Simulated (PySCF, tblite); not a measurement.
# C9H24BO6S−, an ion with solvent molecules: NMR shifts and interaction energy, part 3 of 3

tblite 0.8.0 and PySCF 2.14.0. Atoms count from 0, parts from 1.

## 4. Counterpoise and decomposition: PBE0-D3(BJ)/def2-SVP

What the job is given:

```
{"job": {"kind": "inter", "xc": "PBE0", "basis": "def2-SVP", "disp": "d3bj", "pairs": false}, "charge": -1, "multiplicity": 1, "parts": [{"atoms": "0-2", "charge": -1, "multiplicity": 1}, {"atoms": "3-5", "charge": 0, "multiplicity": 1}, {"atoms": "6-15", "charge": 0, "multiplicity": 1}, {"atoms": "16-24", "charge": 0, "multiplicity": 1}, {"atoms": "25-27", "charge": 0, "multiplicity": 1}, {"atoms": "28-40", "charge": 0, "multiplicity": 1}]}
O      0.960584     2.191135    -2.096205
B     -0.063327     1.459031    -2.147979
O     -1.074803     0.762044    -2.155772
S      1.013084     5.065937    -2.546266
H      1.003390     3.695699    -2.329903
H      0.151965     4.957374    -3.546780
C     -0.851577     2.962543     0.970530
C     -1.935629     1.989517     1.334844
C     -1.644587     0.570303     0.949558
O     -2.966832     2.328453     1.874611
H     -1.107685     3.970803     1.288119
H      0.097494     2.662333     1.409506
H     -0.716673     2.940623    -0.109178
H     -1.571789     0.515258    -0.140236
H     -0.681667     0.260819     1.347799
H     -2.429871    -0.096544     1.297067
C     -4.029383     2.168485    -1.846035
O     -3.966951     3.415708    -2.507026
C     -2.798594     4.123043    -2.176616
H     -4.107253     2.305422    -0.760464
H     -4.921879     1.665706    -2.215067
H     -3.142462     1.563150    -2.064237
H     -2.782167     4.383044    -1.110844
H     -1.905797     3.530283    -2.405443
H     -2.798562     5.035258    -2.771860
O      2.358469     2.552602     0.168194
H      1.848180     2.299024    -0.633208
H      2.497107     3.497106     0.064716
C      4.045566     2.066938    -3.119470
C      4.402021     3.533876    -3.418532
C      5.466563     3.862507    -2.358881
O      6.026953     2.629628    -1.964108
C      4.935408     1.724982    -1.913892
H      2.992589     1.942770    -2.875138
H      4.285751     1.427164    -3.969568
H      4.814517     3.640915    -4.422667
H      3.541898     4.193003    -3.325084
H      6.275186     4.495104    -2.730153
H      4.997004     4.352751    -1.492938
H      4.376687     1.865514    -0.979568
H      5.343419     0.713738    -1.942256
```

With the program's defaults for keys left out, this is: PBE0-D3(BJ)/def2-SVP interaction energy, counterpoise and uncorrected, gas phase.

What it wrote:

```text
part 1, own basis, geometry of the cluster
coarse grid: 3264 points
cycle   1  E = -174.8477724157  dE =  3.207e-01  |g| = 1.069e+00  |ddm| = 2.306e+00
cycle   2  E = -174.5660303303  dE =  2.817e-01  |g| = 1.615e+00  |ddm| = 1.594e+00
cycle   3  E = -175.0652137486  dE = -4.992e-01  |g| = 7.286e-02  |ddm| = 1.018e+00
cycle   4  E = -175.0662036649  dE = -9.899e-04  |g| = 4.453e-02  |ddm| = 1.110e-01
cycle   5  E = -175.0665038619  dE = -3.002e-04  |g| = 2.155e-02  |ddm| = 3.852e-02
cycle   6  E = -175.0665964378  dE = -9.258e-05  |g| = 1.893e-03  |ddm| = 1.590e-02
cycle   7  E = -175.0665970974  dE = -6.596e-07  |g| = 2.346e-04  |ddm| = 1.411e-03
final grid: 33624 points
cycle   8  E = -175.1048252769  dE = -8.020e-06  |g| = 1.096e-02  |ddm| = 1.785e-02
cycle   9  E = -175.1047925707  dE =  3.271e-05  |g| = 1.736e-02  |ddm| = 1.666e-02
cycle  10  E = -175.1048480487  dE = -5.548e-05  |g| = 2.135e-04  |ddm| = 1.026e-02
cycle  11  E = -175.1048480557  dE = -6.958e-09  |g| = 8.764e-05  |ddm| = 2.203e-04
cycle  12  E = -175.1048480565  dE = -8.468e-10  |g| = 6.111e-05  |ddm| = 1.045e-04
cycle  13  E = -175.1048480573  dE = -7.267e-10  |g| = 7.966e-06  |ddm| = 4.218e-05
converged SCF energy = -175.1048480573

part 2, own basis, geometry of the cluster
coarse grid: 2864 points
cycle   1  E = -399.0739142151  dE = -1.040e-01  |g| = 1.686e-01  |ddm| = 1.381e+00
cycle   2  E = -399.0775922061  dE = -3.678e-03  |g| = 1.487e-01  |ddm| = 4.606e-01
cycle   3  E = -399.0844830175  dE = -6.891e-03  |g| = 3.860e-03  |ddm| = 2.145e-01
cycle   4  E = -399.0844869083  dE = -3.891e-06  |g| = 8.929e-04  |ddm| = 4.415e-03
final grid: 22496 points
cycle   5  E = -399.1193435131  dE = -4.604e-06  |g| = 2.939e-03  |ddm| = 1.437e-02
cycle   6  E = -399.1193443430  dE = -8.298e-07  |g| = 2.379e-03  |ddm| = 7.607e-03
cycle   7  E = -399.1193460025  dE = -1.659e-06  |g| = 9.826e-05  |ddm| = 3.457e-03
cycle   8  E = -399.1193460058  dE = -3.312e-09  |g| = 1.185e-05  |ddm| = 1.164e-04
cycle   9  E = -399.1193460058  dE = -4.684e-11  |g| = 9.279e-07  |ddm| = 1.288e-05
converged SCF energy = -399.1193460058

part 3, own basis, geometry of the cluster
coarse grid: 8064 points
cycle   1  E = -192.6224386523  dE =  4.031e-01  |g| = 7.761e-01  |ddm| = 3.090e+00
cycle   2  E = -192.2476355252  dE =  3.748e-01  |g| = 1.573e+00  |ddm| = 3.784e+00
cycle   3  E = -192.7457828187  dE = -4.981e-01  |g| = 1.483e-01  |ddm| = 2.991e+00
cycle   4  E = -192.7509286729  dE = -5.146e-03  |g| = 4.614e-02  |ddm| = 1.736e-01
cycle   5  E = -192.7514313497  dE = -5.027e-04  |g| = 5.859e-03  |ddm| = 4.360e-02
cycle   6  E = -192.7514374541  dE = -6.104e-06  |g| = 2.201e-03  |ddm| = 5.942e-03
final grid: 77064 points
cycle   7  E = -192.7850423377  dE =  1.749e-06  |g| = 1.281e-02  |ddm| = 2.191e-02
cycle   8  E = -192.7849498704  dE =  9.247e-05  |g| = 2.513e-02  |ddm| = 3.505e-02
cycle   9  E = -192.7850753576  dE = -1.255e-04  |g| = 1.761e-03  |ddm| = 2.521e-02
cycle  10  E = -192.7850760515  dE = -6.939e-07  |g| = 8.837e-05  |ddm| = 1.658e-03
cycle  11  E = -192.7850760535  dE = -1.959e-09  |g| = 2.531e-05  |ddm| = 1.968e-04
cycle  12  E = -192.7850760537  dE = -1.723e-10  |g| = 6.724e-06  |ddm| = 5.415e-05
converged SCF energy = -192.7850760537

part 4, own basis, geometry of the cluster
coarse grid: 6984 points
cycle   1  E = -154.6488365242  dE =  1.405e-01  |g| = 4.875e-01  |ddm| = 2.702e+00
cycle   2  E = -154.6000573198  dE =  4.878e-02  |g| = 7.085e-01  |ddm| = 1.108e+00
cycle   3  E = -154.6959249757  dE = -9.587e-02  |g| = 4.576e-02  |ddm| = 6.828e-01
cycle   4  E = -154.6962792141  dE = -3.542e-04  |g| = 1.691e-02  |ddm| = 4.103e-02
cycle   5  E = -154.6963493236  dE = -7.011e-05  |g| = 3.937e-03  |ddm| = 1.796e-02
cycle   6  E = -154.6963528205  dE = -3.497e-06  |g| = 2.751e-04  |ddm| = 3.472e-03
final grid: 65856 points
cycle   7  E = -154.7244975630  dE = -1.179e-05  |g| = 9.467e-03  |ddm| = 1.853e-02
cycle   8  E = -154.7244837754  dE =  1.379e-05  |g| = 1.290e-02  |ddm| = 1.461e-02
cycle   9  E = -154.7245157870  dE = -3.201e-05  |g| = 1.078e-03  |ddm| = 8.648e-03
cycle  10  E = -154.7245160578  dE = -2.708e-07  |g| = 5.778e-05  |ddm| = 1.118e-03
cycle  11  E = -154.7245160584  dE = -6.218e-10  |g| = 1.525e-05  |ddm| = 5.561e-05
converged SCF energy = -154.7245160584

part 5, own basis, geometry of the cluster
coarse grid: 2328 points
cycle   1  E = -76.1828051747  dE = -1.613e-02  |g| = 6.495e-01  |ddm| = 1.372e+00
cycle   2  E = -76.1308620305  dE =  5.194e-02  |g| = 8.416e-01  |ddm| = 9.492e-01
cycle   3  E = -76.2613172989  dE = -1.305e-01  |g| = 2.305e-02  |ddm| = 5.597e-01
cycle   4  E = -76.2614110123  dE = -9.371e-05  |g| = 2.851e-03  |ddm| = 1.234e-02
cycle   5  E = -76.2614124034  dE = -1.391e-06  |g| = 3.553e-04  |ddm| = 1.768e-03
final grid: 21952 points
cycle   6  E = -76.2759086282  dE = -7.745e-06  |g| = 2.440e-03  |ddm| = 7.802e-03
cycle   7  E = -76.2759079588  dE =  6.693e-07  |g| = 3.120e-03  |ddm| = 3.451e-03
cycle   8  E = -76.2759096944  dE = -1.736e-06  |g| = 4.921e-05  |ddm| = 1.914e-03
cycle   9  E = -76.2759096950  dE = -5.333e-10  |g| = 1.146e-05  |ddm| = 4.805e-05
converged SCF energy = -76.2759096950

part 6, own basis, geometry of the cluster
coarse grid: 10392 points
cycle   1  E = -231.9097904104  dE =  5.470e-01  |g| = 5.239e-01  |ddm| = 3.592e+00
cycle   2  E = -231.8601615058  dE =  4.963e-02  |g| = 7.417e-01  |ddm| = 1.331e+00
cycle   3  E = -231.9660410998  dE = -1.059e-01  |g| = 6.570e-02  |ddm| = 8.424e-01
cycle   4  E = -231.9667638178  dE = -7.227e-04  |g| = 2.907e-02  |ddm| = 7.511e-02
cycle   5  E = -231.9669671925  dE = -2.034e-04  |g| = 5.334e-03  |ddm| = 3.092e-02
cycle   6  E = -231.9669734403  dE = -6.248e-06  |g| = 2.921e-04  |ddm| = 5.686e-03
final grid: 99016 points
cycle   7  E = -232.0081186631  dE = -1.943e-05  |g| = 1.045e-02  |ddm| = 2.678e-02
cycle   8  E = -232.0080963055  dE =  2.236e-05  |g| = 1.504e-02  |ddm| = 1.921e-02
cycle   9  E = -232.0081417078  dE = -4.540e-05  |g| = 1.037e-03  |ddm| = 1.152e-02
cycle  10  E = -232.0081419540  dE = -2.462e-07  |g| = 1.585e-04  |ddm| = 1.336e-03
cycle  11  E = -232.0081419590  dE = -5.050e-09  |g| = 2.296e-05  |ddm| = 1.724e-04
cycle  12  E = -232.0081419591  dE = -1.040e-10  |g| = 8.571e-06  |ddm| = 3.666e-05
[... 49 lines left out ...]

part 4, own basis, relaxed alone
coarse grid: 6984 points
cycle   1  E = -154.6496323447  dE =  1.509e-01  |g| = 4.866e-01  |ddm| = 2.705e+00
cycle   2  E = -154.6021464645  dE =  4.749e-02  |g| = 7.032e-01  |ddm| = 1.104e+00
cycle   3  E = -154.6964695677  dE = -9.432e-02  |g| = 4.518e-02  |ddm| = 6.792e-01
cycle   4  E = -154.6968131980  dE = -3.436e-04  |g| = 1.650e-02  |ddm| = 4.000e-02
cycle   5  E = -154.6968798217  dE = -6.662e-05  |g| = 3.947e-03  |ddm| = 1.764e-02
cycle   6  E = -154.6968833489  dE = -3.527e-06  |g| = 2.729e-04  |ddm| = 3.484e-03
final grid: 65856 points
cycle   7  E = -154.7249156593  dE = -1.228e-05  |g| = 9.145e-03  |ddm| = 1.795e-02
cycle   8  E = -154.7249034351  dE =  1.222e-05  |g| = 1.233e-02  |ddm| = 1.404e-02
cycle   9  E = -154.7249326961  dE = -2.926e-05  |g| = 1.038e-03  |ddm| = 8.255e-03
cycle  10  E = -154.7249329465  dE = -2.505e-07  |g| = 5.581e-05  |ddm| = 1.074e-03
cycle  11  E = -154.7249329471  dE = -5.757e-10  |g| = 1.488e-05  |ddm| = 5.325e-05
converged SCF energy = -154.7249329471

part 5, own basis, relaxed alone
coarse grid: 2328 points
cycle   1  E = -76.1835711964  dE = -2.216e-03  |g| = 6.502e-01  |ddm| = 1.383e+00
cycle   2  E = -76.1370633114  dE =  4.651e-02  |g| = 8.254e-01  |ddm| = 9.260e-01
cycle   3  E = -76.2612831529  dE = -1.242e-01  |g| = 2.260e-02  |ddm| = 5.407e-01
cycle   4  E = -76.2613722637  dE = -8.911e-05  |g| = 2.636e-03  |ddm| = 1.180e-02
cycle   5  E = -76.2613734480  dE = -1.184e-06  |g| = 3.198e-04  |ddm| = 1.617e-03
final grid: 21952 points
cycle   6  E = -76.2759531525  dE = -7.926e-06  |g| = 2.501e-03  |ddm| = 8.224e-03
cycle   7  E = -76.2759525129  dE =  6.396e-07  |g| = 3.153e-03  |ddm| = 3.550e-03
cycle   8  E = -76.2759542715  dE = -1.759e-06  |g| = 3.509e-05  |ddm| = 1.912e-03
cycle   9  E = -76.2759542718  dE = -3.462e-10  |g| = 3.901e-06  |ddm| = 4.243e-05
converged SCF energy = -76.2759542718

part 6, own basis, relaxed alone
coarse grid: 10392 points
cycle   1  E = -231.9101995617  dE =  5.585e-01  |g| = 5.257e-01  |ddm| = 3.543e+00
cycle   2  E = -231.8623269098  dE =  4.787e-02  |g| = 7.376e-01  |ddm| = 1.391e+00
cycle   3  E = -231.9667202248  dE = -1.044e-01  |g| = 6.434e-02  |ddm| = 8.802e-01
cycle   4  E = -231.9674092025  dE = -6.890e-04  |g| = 2.850e-02  |ddm| = 7.516e-02
cycle   5  E = -231.9676044884  dE = -1.953e-04  |g| = 5.340e-03  |ddm| = 3.196e-02
cycle   6  E = -231.9676107439  dE = -6.255e-06  |g| = 2.740e-04  |ddm| = 5.622e-03
final grid: 99016 points
cycle   7  E = -232.0083042599  dE = -2.028e-05  |g| = 1.046e-02  |ddm| = 2.853e-02
cycle   8  E = -232.0082825335  dE =  2.173e-05  |g| = 1.494e-02  |ddm| = 2.050e-02
cycle   9  E = -232.0083274908  dE = -4.496e-05  |g| = 1.016e-03  |ddm| = 1.259e-02
cycle  10  E = -232.0083277260  dE = -2.352e-07  |g| = 1.642e-04  |ddm| = 1.332e-03
cycle  11  E = -232.0083277314  dE = -5.408e-09  |g| = 2.245e-05  |ddm| = 1.683e-04
cycle  12  E = -232.0083277315  dE = -9.845e-11  |g| = 8.492e-06  |ddm| = 3.767e-05
converged SCF energy = -232.0083277315

cluster
final grid: 320008 points
cycle   1  E = -1230.1027148367  dE = -8.378e-02  |g| = 2.332e-01  |ddm| = 2.124e+00
cycle   2  E = -1230.0933962118  dE =  9.319e-03  |g| = 3.377e-01  |ddm| = 7.647e-01
cycle   3  E = -1230.1163932981  dE = -2.300e-02  |g| = 5.619e-02  |ddm| = 3.795e-01
[... 4 cycles left out ...]
cycle   8  E = -1230.1170834089  dE = -3.294e-08  |g| = 1.149e-04  |ddm| = 4.862e-04
cycle   9  E = -1230.1170834116  dE = -2.735e-09  |g| = 2.287e-05  |ddm| = 1.658e-04
cycle  10  E = -1230.1170834117  dE = -9.550e-11  |g| = 1.171e-05  |ddm| = 3.493e-05
converged SCF energy = -1230.1170834117

part 1 in the basis of the cluster
final grid: 320008 points
cycle   1  E = -175.1268597659  dE = -2.201e-02  |g| = 6.814e-02  |ddm| = 1.175e+00
cycle   2  E = -175.1261390928  dE =  7.207e-04  |g| = 9.578e-02  |ddm| = 1.118e-01
cycle   3  E = -175.1278106582  dE = -1.672e-03  |g| = 1.441e-02  |ddm| = 7.679e-02
cycle   4  E = -175.1278449810  dE = -3.432e-05  |g| = 6.988e-03  |ddm| = 1.611e-02
cycle   5  E = -175.1278536502  dE = -8.669e-06  |g| = 2.229e-03  |ddm| = 5.821e-03
cycle   6  E = -175.1278547164  dE = -1.066e-06  |g| = 5.522e-05  |ddm| = 2.201e-03
cycle   7  E = -175.1278547172  dE = -8.488e-10  |g| = 1.322e-05  |ddm| = 8.981e-05
converged SCF energy = -175.1278547172

part 2 in the basis of the cluster
final grid: 320008 points
cycle   1  E = -399.1228771764  dE = -3.565e-03  |g| = 1.197e-02  |ddm| = 4.322e-01
cycle   2  E = -399.1229322308  dE = -5.505e-05  |g| = 8.256e-03  |ddm| = 4.468e-02
cycle   3  E = -399.1229536754  dE = -2.144e-05  |g| = 1.302e-03  |ddm| = 1.609e-02
cycle   4  E = -399.1229543456  dE = -6.702e-07  |g| = 1.273e-04  |ddm| = 3.058e-03
cycle   5  E = -399.1229543511  dE = -5.453e-09  |g| = 1.399e-05  |ddm| = 1.809e-04
cycle   6  E = -399.1229543512  dE = -8.129e-11  |g| = 7.287e-07  |ddm| = 2.808e-05
converged SCF energy = -399.1229543512

part 3 in the basis of the cluster
final grid: 320008 points
cycle   1  E = -192.7864319438  dE = -1.357e-03  |g| = 4.465e-03  |ddm| = 2.886e-01
cycle   2  E = -192.7864410992  dE = -9.155e-06  |g| = 3.448e-03  |ddm| = 2.288e-02
cycle   3  E = -192.7864426753  dE = -1.576e-06  |g| = 2.207e-03  |ddm| = 7.304e-03
cycle   4  E = -192.7864435172  dE = -8.419e-07  |g| = 7.149e-04  |ddm| = 2.644e-03
cycle   5  E = -192.7864436370  dE = -1.198e-07  |g| = 3.094e-05  |ddm| = 6.989e-04
cycle   6  E = -192.7864436372  dE = -2.376e-10  |g| = 7.604e-06  |ddm| = 5.377e-05
converged SCF energy = -192.7864436372

part 4 in the basis of the cluster
final grid: 320008 points
cycle   1  E = -154.7252657187  dE = -7.433e-04  |g| = 2.794e-03  |ddm| = 2.066e-01
cycle   2  E = -154.7252704365  dE = -4.718e-06  |g| = 1.948e-03  |ddm| = 1.379e-02
cycle   3  E = -154.7252710719  dE = -6.354e-07  |g| = 1.021e-03  |ddm| = 2.576e-03
cycle   4  E = -154.7252712638  dE = -1.919e-07  |g| = 2.122e-04  |ddm| = 9.746e-04
cycle   5  E = -154.7252712743  dE = -1.054e-08  |g| = 2.845e-05  |ddm| = 1.926e-04
cycle   6  E = -154.7252712745  dE = -1.936e-10  |g| = 1.992e-06  |ddm| = 2.639e-05
converged SCF energy = -154.7252712745

part 5 in the basis of the cluster
final grid: 320008 points
cycle   1  E = -76.2849418688  dE = -9.031e-03  |g| = 3.988e-02  |ddm| = 6.313e-01
cycle   2  E = -76.2848441533  dE =  9.772e-05  |g| = 5.058e-02  |ddm| = 6.105e-02
cycle   3  E = -76.2853103164  dE = -4.662e-04  |g| = 3.211e-03  |ddm| = 4.037e-02
cycle   4  E = -76.2853128736  dE = -2.557e-06  |g| = 1.903e-04  |ddm| = 4.194e-03
cycle   5  E = -76.2853128816  dE = -7.995e-09  |g| = 3.824e-05  |ddm| = 2.186e-04
cycle   6  E = -76.2853128819  dE = -3.256e-10  |g| = 3.472e-06  |ddm| = 4.027e-05
converged SCF energy = -76.2853128819

part 6 in the basis of the cluster
final grid: 320008 points
cycle   1  E = -232.0086028942  dE = -4.615e-04  |g| = 1.663e-03  |ddm| = 1.273e-01
cycle   2  E = -232.0086048805  dE = -1.986e-06  |g| = 5.913e-04  |ddm| = 6.167e-03
cycle   3  E = -232.0086048842  dE = -3.663e-09  |g| = 6.551e-04  |ddm| = 1.175e-03
cycle   4  E = -232.0086049640  dE = -7.975e-08  |g| = 5.939e-05  |ddm| = 6.045e-04
cycle   5  E = -232.0086049647  dE = -7.581e-10  |g| = 1.552e-05  |ddm| = 7.133e-05
converged SCF energy = -232.0086049647

Interaction energy (kcal/mol)
  counterpoise      -49.307
  uncorrected       -73.547
  dispersion part   -11.253
  deformation         1.487
  binding           -47.819

Decomposition of the uncorrected value (kcal/mol)
  electrostatic     -72.100
  Pauli              71.394
  orbital           -61.589
  dispersion        -11.253

Charge of each part in the cluster: -0.835 -0.090 -0.017 -0.012 -0.018 -0.028
```

Wall time 4.8 min (1 thread of Arm Neoverse V2, shared host); peak memory 1.2 GiB.

Contacts at this geometry (a selection, picked against the atoms' radii; other short pairs can be missing):

```tsv
atoms	distance (Å)	kind (by distance and angle)	angle (°)
H4···O0	1.52	hydrogen bond	179
H26···O0	1.72	hydrogen bond	169
H13···O2	2.09	weak hydrogen bond	166
H33···O0	2.19	weak hydrogen bond	165
H21···O2	2.22	weak hydrogen bond	164
H39···O25	2.42	weak hydrogen bond	150
H36···S3	2.79	weak hydrogen bond	159
```

The decomposition goes in steps from the parts' own densities: electrostatics between them unchanged, then the rise on making their orbitals orthogonal (called Pauli here; it holds the exchange-correlation between the parts too, so it can be small or negative at long range), then orbital relaxation, then the dispersion term. Charges of the parts share the cluster's density out in proportion to the parts' own densities.

The SCF energies in the log hold no dispersion term; the tabulated energies do.

The parts:

```tsv
part	SMILES	deformation (kcal/mol)	HOMO alone (eV)	charge in the cluster (e)
1	O=B[O-]	0.69	-0.77	-0.835
2	S	0.30	-7.23	-0.090
3	CC(C)=O	0.09	-7.07	-0.017
4	COC	0.26	-7.21	-0.012
5	O	0.03	-8.28	-0.018
6	C1CCOC1	0.12	-7.05	-0.028
```

## 5. What came out

This closing draws on all 3 parts.

```
                                               quantity                                                                                             value
                              binding energy (GFN2-xTB)                                      -62.92 kcal/mol (rough: tight binding is poor for bare ions)
             13C shifts against TMS (PBE0/aug-pcSseg-1)                                         223.0, 73.6, 73.2, 65.2, 62.3, 38.0, 35.0, 29.5, 27.3 ppm
              1H shifts against TMS (PBE0/aug-pcSseg-1)  12.73, 7.30, 5.59, 5.25, 4.90, 4.07, 3.96, 3.92, 3.85, 3.52, 3.47, 3.44, 3.43, 3.40 ppm and more
             17O shifts against H2O (PBE0/aug-pcSseg-1)                                                         629.9, 116.1, 112.1, 62.4, 37.3, -4.8 ppm
        11B shifts against BF3·OEt2 (PBE0/aug-pcSseg-1)                                                                                           9.9 ppm
                    shieldings of S (PBE0/aug-pcSseg-1)                                                                                      S3 735.0 ppm
                        largest proton shift on binding                                                                                    H4, +12.08 ppm
interaction energy, counterpoise (PBE0-D3(BJ)/def2-SVP)                                                                                   -49.31 kcal/mol
                                    superposition error                                                                                    24.24 kcal/mol
                      binding energy (with deformation)                                                                                   -47.82 kcal/mol
```

The xTB geometry did not reach its force threshold. In the structure that the search hands on, at its xTB geometry, the leading contact, judged by the atoms' radii, is H4···O0 (hydrogen bond, 1.52 Å). Further contacts there: H26···O0 (hydrogen bond, 1.72 Å), H13···O2 (weak hydrogen bond, 2.09 Å). At PBE0/aug-pcSseg-1: Shielding is most anisotropic at O9 (span 1156 ppm, paramagnetic term -680 ppm). On binding (GIAO PBE0/aug-pcSseg-1 NMR shielding, non-relativistic, gas phase), H4 moves most among the protons, 12.08 ppm downfield. Of the attraction, electrostatic 50 %, orbital 42 %, dispersion 8 %; Pauli repulsion takes back 71.39 kcal/mol. The terms sum to the uncorrected energy, so the orbital term holds the superposition error. The superposition error is 49 % of the corrected value, so this basis is small for the task. The geometry is that of tight binding, not a minimum at this level, so the binding values are rough.
